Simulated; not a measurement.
# AlGaHO (doublet): the correlation ladder, cc-pVDZ

Aim: climb from Hartree-Fock through coupled cluster and multireference methods for AlGaHO (doublet) at one geometry and basis, and see what each rung misses.

Method: cc-pVDZ, core rule «outside noble gas», up to 20 orbitals frozen; program: unnamed code, Gaussian basis.

To be run: UHF; CCSD(T) on ROHF; CCSD(T) on UHF; BCCD(T) on ROHF; CISD; CCSDT(Q) on ROHF; CCSDT(Q) on UHF; CASSCF and MRCISD+Q, 9 electrons in 9 orbitals; CASSCF and MRCISD+Q(relaxed), 9 electrons in 9 orbitals; CASSCF and NEVPT2, 9 electrons in 9 orbitals.

29 further runs of the same task are left out: 15 that didn't finish, 14 set aside as unsound or not needed.

### 1 The system

The geometry is a PBE0/def2-TZVP stationary point (not a proven minimum) of the parent state, kept for this charge and spin. No spin-orbit coupling is included. The filled d shell of Ga may be among the frozen orbitals whatever the setting's name suggests; the logs give the count.

4 atoms, charge 0, spin multiplicity 2.

Atoms are counted from 1 here; the program's logs count them from 0.

Bond lengths: Al1–Ga2 2.296 Å, Ga2–O3 1.723 Å, O3–H4 0.948 Å. Angles: Al1–Ga2–O3 180.0°, Ga2–O3–H4 180.0°.

### 2 UHF

Input file in.yaml:

```yaml
crystal:
  periodic: [false, false, false]
  atoms:
    - {symbol: Al, position_ang: [0.000000, 0.000000, -2.820900]}
    - {symbol: Ga, position_ang: [0.000000, 0.000000, -0.524600]}
    - {symbol: O, position_ang: [0.000000, 0.000000, 1.198800]}
    - {symbol: H, position_ang: [0.000000, 0.000000, 2.146700]}
basis:
  gaussian: {orbitals: cc-pVDZ}
magnetization: {spin_polarized: true, initial_magnetization: 1}
hamiltonian: {xc: hf}
output: {orbitals: {seedname: orbitals}}
```

Launch:

```bash
$ dft run in.yaml --threads 1 --pin off --events-out ev --progress --plain --max-ram 2393MiB
```

After this run come: CCSD(T) on ROHF; CCSD(T) on UHF; BCCD(T) on ROHF; CISD; CCSDT(Q) on ROHF; CCSDT(Q) on UHF; CASSCF and MRCISD+Q, 9 electrons in 9 orbitals; CASSCF and MRCISD+Q(relaxed), 9 electrons in 9 orbitals; CASSCF and NEVPT2, 9 electrons in 9 orbitals.

Q: Predict the results of all the runs planned. Wanted: UCCSDT(Q) below the RHF energy; RMP2 from UCCSDT(Q); UMP2 from UCCSDT(Q); RCCSD from UCCSDT(Q); RCCSD(T) from UCCSDT(Q); UCCSD(T) from UCCSDT(Q); RCCSDT(Q) from UCCSDT(Q); MRCISD+Q frontier from UCCSDT(Q); MRCISD+Q(relaxed) frontier from UCCSDT(Q).

The runs gave:

| quantity | value |
| --- | --- |
| UCCSDT(Q) below the RHF energy | -8.6864 eV |
| RMP2 from UCCSDT(Q) | +1024.2 meV |
| UMP2 from UCCSDT(Q) | +1183.6 meV |
| RCCSD from UCCSDT(Q) | +305.3 meV |
| RCCSD(T) from UCCSDT(Q) | +62.5 meV |
| UCCSD(T) from UCCSDT(Q) | +70.6 meV |
| RCCSDT(Q) from UCCSDT(Q) | +3.7 meV |
| MRCISD+Q frontier from UCCSDT(Q) | +68.5 meV |
| MRCISD+Q(relaxed) frontier from UCCSDT(Q) | +50.0 meV |
| levels within 1 kcal/mol (43 meV) | RCCSDT, UCCSDT, RCCSDT(Q) |
| T1 diagnostic | 0.024 |

What this shows: RCCSD(T) lands +62.5 meV from the yardstick (0.7 % of the correlation energy). Of the multireference levels listed MRCISD+Q(relaxed) frontier comes nearest in total energy (+50.0 meV), which doesn't show that its space is the better one. These misses are within one basis, not against nature; the frozen cores of restricted and unrestricted runs differ, which can shift their rows.

Cost: 10 timed runs behind this (inputs of 4 atoms) needed 14 s to 4.1 min of wall time each (median 2 min), on one thread of Intel Xeon at 2.5 GHz. Among them: BCCD(T)/cc-pVDZ, 30 s; CCSD(T)/cc-pVDZ (2 runs), 51 to 88 s each; CCSDT(Q)/cc-pVDZ (2 runs), 3.5 to 4.1 min each. Each time covers all that its run computed. The hosts were shared, and the program was a development build.
